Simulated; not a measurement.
# CH7ClOSi: geometry optimisation

Method: RKS BHLYP-D4/def2-SVPD; program: unnamed code.

### 1 The system as given

11 atoms, charge 0, spin multiplicity 1.

Atoms are counted from 1 here; the program's logs count them from 0.

Bond lengths: Cl1–H2 1.346 Å, C3–O4 1.431 Å, C3–H6 1.110 Å, C3–H7 1.105 Å, C3–H8 1.110 Å, O4–Si5 1.710 Å, Si5–H9 1.494 Å, Si5–H10 1.503 Å, Si5–H11 1.503 Å. Angles: O4–C3–H6 110.8°, O4–C3–H7 107.6°, O4–C3–H8 111.0°, H6–C3–H7 109.1°, H6–C3–H8 109.3°, H7–C3–H8 109.0°, C3–O4–Si5 122.2°, O4–Si5–H9 104.8°, O4–Si5–H10 109.2°, O4–Si5–H11 109.2°, H9–Si5–H10 112.1°, H9–Si5–H11 112.0°, H10–Si5–H11 109.4°.

As a file:

```xyz
11

Cl    0.47534   -0.29125   -3.17416
H     0.26364   -0.12198   -1.85529
C     0.72757   -1.07750    0.47205
O     0.07585   -0.01982   -0.23719
Si   -0.87263    1.16031    0.55821
H     1.47856   -0.67260    1.18236
H     1.24048   -1.71328   -0.27265
H    -0.00823   -1.69461    1.02950
H    -1.36132    2.05539   -0.53313
H    -0.01605    1.89449    1.55152
H    -2.00331    0.48084    1.27880
```

### 2 Relaxation

input.yaml

```yaml
crystal:
  periodic: [false, false, false]
  atoms:
    - { symbol: Cl, position_ang: [0.475339, -0.291253, -3.17416] }
    - { symbol: H, position_ang: [0.263635, -0.121975, -1.855294] }
    - { symbol: C, position_ang: [0.727572, -1.077496, 0.472046] }
    - { symbol: O, position_ang: [0.075853, -0.019817, -0.23719] }
    - { symbol: Si, position_ang: [-0.87263, 1.160315, 0.558212] }
    - { symbol: H, position_ang: [1.478557, -0.672599, 1.182357] }
    - { symbol: H, position_ang: [1.24048, -1.713278, -0.272655] }
    - { symbol: H, position_ang: [-0.008227, -1.694612, 1.029497] }
    - { symbol: H, position_ang: [-1.361319, 2.055389, -0.533134] }
    - { symbol: H, position_ang: [-0.016053, 1.89449, 1.551517] }
    - { symbol: H, position_ang: [-2.003308, 0.480836, 1.278802] }
basis:
  gaussian: { orbitals: def2-SVPD }
hamiltonian:
  xc: { name: BHLYP }
  dispersion: d4
output:
  forces: true
relax:
  f_tol: 0.003
  max_steps: 120
```

Command:

```bash
> dft run input.yaml --threads 1 --pin off --max-ram 2560MiB --backend cpu --events-out ev --progress --plain --runs-dir out
```

Q: Estimate wall time and peak memory on 1 thread of Intel Xeon at 2.50GHz (Skylake/Cascade Lake), shared host.

About 5 min, with a peak of 0.4 GiB.
